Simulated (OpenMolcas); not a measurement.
# Ag⁵⁺ among point charges: CASSCF and CASPT2 levels and susceptibility

How does a field of 6 point charges split the states of Ag⁵⁺, and what χT follows?

Program: OpenMolcas 26.06. Level of theory: state-averaged CASSCF and CASPT2, spin-orbit coupling by RASSI with atomic mean-field integrals. These are calculated values, not measurements, unless marked.

## Step 1: The atom as given

* Species: Ag⁵⁺ (silver, Z = 47, 42 electrons)
* Basis: ANO-RCC-VDZP [6s5p3d1f], 43 functions
* Scalar Hamiltonian: DKH2, point nucleus
* Inactive shells: 1s 2s 2p 3s 3p 3d 4s 4p
* Active space: 6 electrons in 5 orbitals (4d)
* Some configurations of this space: 4d6
* Orbitals: optimised for each spin and parity, averaged over all roots

The outer shells:

4d6
```
4d [↑↓][↑ ][↑ ][↑ ][↑ ]
```

The ion sits among 6 point charges of -1.7 e arranged as an octahedron (Oh), 2.03 Å from the ion.

The work runs as a chain of OpenMolcas steps in one folder; each step below is one input file. Labels, J, g values, rates, χT and fits are worked out afterwards by a script from the matrices that RASSI stores. The input lists half of the charges; inversion (Group=XYZ) makes the rest.

## Step 2: GATEWAY and SEWARD: basis and integrals

a.inp

```
&GATEWAY
Coord
1

Ag 0.0 0.0 0.0
Basis=ANO-RCC-VDZP
Group=XYZ
NoMove
AngMom=0.0 0.0 0.0
AMFI
XField
3 Angstrom 0
2.030000 0.000000 0.000000 -1.700000
0.000000 2.030000 0.000000 -1.700000
0.000000 0.000000 2.030000 -1.700000
&SEWARD
```

Output:

```text
Basis set label: AG.ANO-RCC...6S5P3D1F.

      Electronic valence basis set:
      ------------------
      Associated Effective Charge  47.000000 au
      Associated Actual Charge     47.000000 au
      Nuclear Model: Point charge

      Shell  nPrim  nBasis  Cartesian Spherical Contaminant
         s      21       6        X
         p      18       5        X
         d      13       3                 X
         f       6       1                 X
                  Relativistic Douglas-Kroll-Hess integrals:
                    - DKH order of Hamiltonian: 2
                    - DKH order of Properties : 0
                  Atomic mean-field integrals
```

## Step 3: Reference wave functions, quintets of even parity, 5 roots

a.inp

```
&RASSCF
FileOrb=start.orb
Symmetry=1
Spin=5
nActEl=6 0 0
Inactive=9 9
Ras2=5 0
CIRoot=5 5 1
SDav=5
CIMx=300
Iter=120 100
PrWF=0.3
OrbListing=Nothing
MaxOrb=0
>>> COPY $Project.JobIph JOB001
```

start.orb holds the contracted functions of the basis, ordered by shell, or the orbitals of the step before.

Output, shortened:

```text
[...]
      Number of active orbitals                  5
[...]
      Spin quantum number                      2.0
[...]
      Active orbitals                            5   0
[...]
      Number of CSFs                             5
      Number of root(s) required                 5
[...]
      Convergence after  7 iterations
[...]
      Natural orbitals and occupation numbers for root  1
      sym 1:   2.000000   1.000000   1.000000   1.000000   1.000000
      Natural orbitals and occupation numbers for root  2
      sym 1:   1.000000   2.000000   1.000000   1.000000   1.000000
      Natural orbitals and occupation numbers for root  3
      sym 1:   2.000000   1.000000   1.000000   1.000000   1.000000
::    RASSCF root number  1 Total energy:  -5318.76439980
::    RASSCF root number  2 Total energy:  -5318.76439980
::    RASSCF root number  3 Total energy:  -5318.76439980
::    RASSCF root number  4 Total energy:  -5318.74685493
::    RASSCF root number  5 Total energy:  -5318.74685493
```

## Step 4: Reference wave functions, triplets of even parity, 45 roots

a.inp

```
&RASSCF
FileOrb=start.orb
Symmetry=1
Spin=3
nActEl=6 0 0
Inactive=9 9
Ras2=5 0
CIRoot=45 45 1
SDav=45
CIMx=300
Iter=120 100
PrWF=0.3
OrbListing=Nothing
MaxOrb=0
>>> COPY $Project.JobIph JOB002
```

Output, shortened:

```text
[...]
      Number of active orbitals                  5
[...]
      Spin quantum number                      1.0
[...]
      Active orbitals                            5   0
[...]
      Number of CSFs                            45
      Number of root(s) required                45
[...]
      Convergence after  7 iterations
[...]
      Natural orbitals and occupation numbers for root  1
      sym 1:   1.712907   1.211956   0.336582   1.814340   0.924216
      Natural orbitals and occupation numbers for root  2
      sym 1:   1.348154   1.577673   0.759750   1.818543   0.495880
      Natural orbitals and occupation numbers for root  3
      sym 1:   1.816258   1.674758   0.385705   1.249335   0.873945
::    RASSCF root number  1 Total energy:  -5318.66844934
::    RASSCF root number  2 Total energy:  -5318.66844934
::    RASSCF root number  3 Total energy:  -5318.66844934
[...]
::    RASSCF root number 27 Total energy:  -5318.61867773
::    RASSCF root number 28 Total energy:  -5318.61531329
::    RASSCF root number 29 Total energy:  -5318.61531329
::    RASSCF root number 30 Total energy:  -5318.61531329
```

## Step 5: CASSCF: singlets of even parity, 50 roots

a.inp

```
&RASSCF
FileOrb=start.orb
Symmetry=1
Spin=1
nActEl=6 0 0
Inactive=9 9
Ras2=5 0
CIRoot=50 50 1
SDav=50
CIMx=300
Iter=120 100
PrWF=0.3
OrbListing=Nothing
MaxOrb=0
>>> COPY $Project.JobIph JOB003
```

Output, shortened:

```text
[...]
      Number of active orbitals                  5
[...]
      Spin quantum number                      0.0
[...]
      Active orbitals                            5   0
[...]
      Number of CSFs                            50
      Number of root(s) required                50
[...]
      Convergence after  7 iterations
[...]
      Natural orbitals and occupation numbers for root  1
      sym 1:   1.894637   1.894637   0.158045   1.894637   0.158045
      Natural orbitals and occupation numbers for root  2
      sym 1:   1.371211   1.926329   0.658341   1.555557   0.488561
      Natural orbitals and occupation numbers for root  3
      sym 1:   1.696156   1.230546   0.787824   1.926395   0.359078
::    RASSCF root number  1 Total energy:  -5318.63040962
::    RASSCF root number  2 Total energy:  -5318.61978172
::    RASSCF root number  3 Total energy:  -5318.61978172
[...]
::    RASSCF root number 27 Total energy:  -5318.54478208
::    RASSCF root number 28 Total energy:  -5318.54478208
::    RASSCF root number 29 Total energy:  -5318.52879375
::    RASSCF root number 30 Total energy:  -5318.52485608
```

## Step 6: State interaction with spin-orbit coupling

a.inp

```
&RASSI
NrOfJobIphs=3 5 45 50
1 2 3 4 5
1 2 3 4 5 6 7 8 9 10 11 12 13 14 15 16 17 18 19 20 21 22 23 24 25 26 27
28 29 30 31 32 33 34 35 36 37 38 39 40 41 42 43 44 45
1 2 3 4 5 6 7 8 9 10 11 12 13 14 15 16 17 18 19 20 21 22 23 24 25 26 27
28 29 30 31 32 33 34 35 36 37 38 39 40 41 42 43 44 45 46 47 48 49 50
IphNames
JOB001
JOB002
JOB003
EJob
SpinOrbit
DIPRint=1.0
SOCoupling=1000.0
Subsets=2
Property=9
'ANGMOM' 1 'ANGMOM' 2 'ANGMOM' 3 'MLTPL  1' 1 'MLTPL  1' 2 'MLTPL  1' 3
'AMFI' 1 'AMFI' 2 'AMFI' 3
SOProperty=3
'ANGMOM' 1 'ANGMOM' 2 'ANGMOM' 3
```

Output:

```text
SPIN-FREE ENERGIES:
  (Shifted by EMIN (a.u.) =      -5318.7643997978)

 SF State       Relative EMIN(au)   Rel lowest level(eV)    D:o, cm**(-1)      L_eff

     1             0.0000000000        0.0000000000              0.0000         2.0
     2             0.0000000000        0.0000000000              0.0000         2.0
     3             0.0000000000        0.0000000000              0.0000         2.0
     4             0.0175448642        0.4774200770           3850.6526         2.0
     5             0.0175448642        0.4774200770           3850.6526         2.0
     6             0.0959504562        2.6109449235          21058.6910         4.4
     7             0.0959504562        2.6109449235          21058.6910         4.4
     8             0.0959504562        2.6109449235          21058.6910         4.4
     9             0.1025986665        2.7918519437          22517.8045         4.8
    10             0.1025986665        2.7918519437          22517.8045         4.8
    11             0.1025986665        2.7918519437          22517.8045         4.8
    12             0.1089900142        2.9657693745          23920.5432         4.4
    13             0.1089900142        2.9657693745          23920.5432         4.4
    14             0.1089900142        2.9657693745          23920.5432         4.4
    15             0.1151178036        3.1325150179          25265.4375         4.9
    16             0.1151178036        3.1325150179          25265.4375         4.9
    17             0.1215938082        3.3087360800          26686.7562         2.7
    18             0.1215938082        3.3087360800          26686.7562         2.7
    19             0.1215938082        3.3087360800          26686.7562         2.7
    20             0.1226983943        3.3387933998          26929.1849         3.8
    21             0.1226983943        3.3387933998          26929.1849         3.8
    22             0.1226983943        3.3387933998          26929.1849         3.8
    23             0.1313824148        3.5750976354          28835.1071         3.9
    24             0.1313824148        3.5750976354          28835.1071         3.9
    25             0.1313824148        3.5750976354          28835.1071         3.9
    26             0.1319823032        3.5914214302          28966.7673         3.0
    27             0.1328920517        3.6161769480          29166.4341         3.4
    28             0.1328920517        3.6161769480          29166.4341         3.4
    29             0.1328920517        3.6161769480          29166.4341         3.4
    51             0.1339901821        3.6460585980          29407.4458         5.1
    31             0.1381008754        3.7579162618          30309.6387         4.1
    30             0.1381008754        3.7579162618          30309.6387         4.1
    52             0.1446180765        3.9352583385          31739.9990         5.5
    53             0.1446180765        3.9352583385          31739.9990         5.5
    54             0.1446180765        3.9352583385          31739.9990         5.5
    32             0.1457220689        3.9652995024          31982.2974         4.0
    33             0.1490865036        4.0568504333          32720.7054         3.5
    34             0.1490865036        4.0568504333          32720.7054         3.5
    35             0.1490865036        4.0568504333          32720.7054         3.5
    55             0.1546353972        4.2078435211          33938.5468         5.9
Eigenvalues of complex Hamiltonian:
   -----------------------------------
  (Shifted by EMIN (a.u.) =      -5318.7643997978)

 SO State       Relative EMIN(au)   Rel lowest level(eV)    D:o, cm**(-1)     J-value

     1            -0.0126831745        0.0000000000              0.0000         3.1
     2            -0.0126831745        0.0000000000              0.0000         3.2
     3            -0.0126831745        0.0000000000              0.0000         3.0
     4            -0.0103199647        0.0643062135            518.6646         3.3
     5            -0.0103199647        0.0643062135            518.6646         2.8
     6            -0.0094495239        0.0879921156            709.7043         3.4
     7            -0.0094495239        0.0879921156            709.7043         2.9
     8            -0.0094495239        0.0879921156            709.7043         2.7
     9            -0.0075338883        0.1401192145           1130.1377         3.0
    10            -0.0005263487        0.3308040811           2668.1149         2.8
    11            -0.0005263487        0.3308040811           2668.1149         2.1
    12            -0.0005263487        0.3308040811           2668.1149         2.0
    13             0.0014094206        0.3834790472           3092.9671         2.1
    14             0.0014094206        0.3834790472           3092.9671         2.1
    15             0.0014094206        0.3834790472           3092.9671         1.9
    16             0.0153380211        0.7624955769           6149.9416         2.4
    17             0.0165054685        0.7942634386           6406.1667         2.1
    18             0.0165054685        0.7942634386           6406.1667         2.1
    19             0.0165054685        0.7942634386           6406.1667         1.8
    20             0.0174014762        0.8186450500           6602.8176         1.4
    21             0.0174014762        0.8186450500           6602.8176         2.1
    22             0.0196110659        0.8787710468           7087.7665         1.2
    23             0.0196110659        0.8787710468           7087.7665         1.3
    24             0.0196110659        0.8787710468           7087.7665         1.3
    25             0.0211429341        0.9204553064           7423.9727         0.8
    26             0.0835289730        2.6180659066          21116.1256         3.4
    27             0.0854981306        2.6716494156          21548.3057         4.0
    28             0.0854981306        2.6716494155          21548.3057         3.4
    29             0.0879225480        2.7376211721          22080.4038         2.6
    30             0.0879225480        2.7376211721          22080.4038         4.3
    31             0.0879225480        2.7376211721          22080.4038         4.3
    32             0.0896169096        2.7837270995          22452.2732         2.8
    33             0.0896169096        2.7837270995          22452.2732         3.9
    34             0.0896169096        2.7837270994          22452.2732         3.8
    35             0.0956321666        2.9474105820          23772.4696         4.7
    36             0.0960792899        2.9595774267          23870.6018         3.7
    37             0.0960792899        2.9595774267          23870.6018         3.7
    38             0.0960792899        2.9595774267          23870.6018         3.7
    39             0.0968366760        2.9801869518          24036.8288         3.9
    40             0.0968366760        2.9801869519          24036.8288         4.4
    41             0.0968366760        2.9801869519          24036.8288         4.4
Weights of the five most important spin-orbit-free states for each spin-orbit state.

 SO State  Total energy (au)           Spin-free states, spin, and weights
 -------------------------------------------------------------------------------------------------------
    1        -0.012683       2 2.0  0.3594    3 2.0  0.3195    1 2.0  0.2510    5 2.0  0.0259    4 2.0  0.0196
    2        -0.012683       1 2.0  0.3331    3 2.0  0.3232    2 2.0  0.2735    4 2.0  0.0307    5 2.0  0.0148
    3        -0.012683       1 2.0  0.3457    2 2.0  0.2969    3 2.0  0.2872    5 2.0  0.0276    4 2.0  0.0179
    4        -0.010320       3 2.0  0.4053    2 2.0  0.3224    1 2.0  0.1079    4 2.0  0.0670    5 2.0  0.0670
    5        -0.010320       1 2.0  0.4492    2 2.0  0.2347    3 2.0  0.1518    5 2.0  0.0670    4 2.0  0.0670
    6        -0.009450       3 2.0  0.3987    2 2.0  0.2862    1 2.0  0.1235    4 2.0  0.1119    5 2.0  0.0501
    7        -0.009450       2 2.0  0.3483    3 2.0  0.2788    1 2.0  0.1812    5 2.0  0.0924    4 2.0  0.0696
    8        -0.009450       1 2.0  0.5036    2 2.0  0.1738    3 2.0  0.1309    5 2.0  0.1005    4 2.0  0.0615
    9        -0.007534       3 2.0  0.2304    1 2.0  0.2304    2 2.0  0.2304    4 2.0  0.1367    5 2.0  0.1367
   10        -0.000526       3 2.0  0.4360    2 2.0  0.4261    5 2.0  0.0581    1 2.0  0.0573    4 2.0  0.0052
   11        -0.000526       1 2.0  0.4588    2 2.0  0.3138    3 2.0  0.1469    4 2.0  0.0424    5 2.0  0.0209
   12        -0.000526       1 2.0  0.4034    3 2.0  0.3365    2 2.0  0.1796    4 2.0  0.0474    5 2.0  0.0159
```

These steps took 48 s in all on 1 thread, shared host.

States without spin-orbit coupling:

```tsv
state	degeneracy	E (cm-1)	free-ion L (%)
5T2	3	0	D (100)
5E	2	3851	D (100)
3T1	3	21059	H (74)
3T2	3	22518	H (87)
3T1	3	23921	H (68)
3E	2	25265	H (91)
3T1	3	26687	P (66)
3T2	3	26929	G (62)
3T1	3	28835	F (43)
3A2	1	28967	F (100)
3T2	3	29166	F (61)
1A1	1	29407	I (55)
3E	2	30310	G (90)
1T1	3	31740	I (73)
3A1	1	31982	G (100)
3T1	3	32721	G (59)
1T2	3	33939	I (97)
1E	2	35827	G (58)
1A1	1	36550	G (46)
1A2	1	36892	I (99)
3T2	3	36964	D (97)
1T2	3	37048	I (85)
1T1	3	37630	G (72)
3E	2	39034	D (97)
```

With spin-orbit coupling:

```tsv
E (cm-1)	Degeneracy	Label	2S+1
0.0	3	T2	5
518.7	2	E	5
709.7	3	T1	5
1130	1	A1	5
2668	3	T1	5
3093	3	T2	5
6150	1	A2	5
6406	3	T2	5
6603	2	E	5
7088	3	T1	5
7424	1	A1	5
21116	1	A1	3
21548	2	E	3
22080	3	T2	3
22452	3	T1	3
23772	1	A2	3
23871	3	T1	3
24037	3	T2	3
24202	2	E	3
24750	2	E	3
25402	3	T2	3
25411	3	T1	3
26044	3	T1	3
26067	1	A1	3
```

The table of states holds 24 of 43 computed; the rest, higher up, is left out.

Powder χT (cm³ K/mol): 3.55 at 2 K, 3.56 at 5 K, 3.58 at 10 K, 3.63 at 20 K, 3.76 at 50 K, 3.98 at 100 K, 4.19 at 150 K, 4.38 at 200 K, 4.53 at 250 K, 4.66 at 300 K.

Orbitals of the lowest block (energies include the constant potential of the surroundings):

```tsv
shell	space	energy (hartree)	mean occupation	⟨r²⟩ (bohr²)
1s	inactive	-942.1512	2.000	0.00127
2s	inactive	-142.0625	2.000	0.0213
2p	inactive	-127.2865	6.000	0.0169
3s	inactive	-27.5538	2.000	0.154
3p	inactive	-22.5628	6.000	0.155
3d	inactive	-14.6643	10.000	0.141
4s	inactive	-4.3462	2.000	0.940
4p	inactive	-2.7592	6.000	1.07
4d	RAS2		6.000	1.58
```

(Continued in part 2 of 2.)
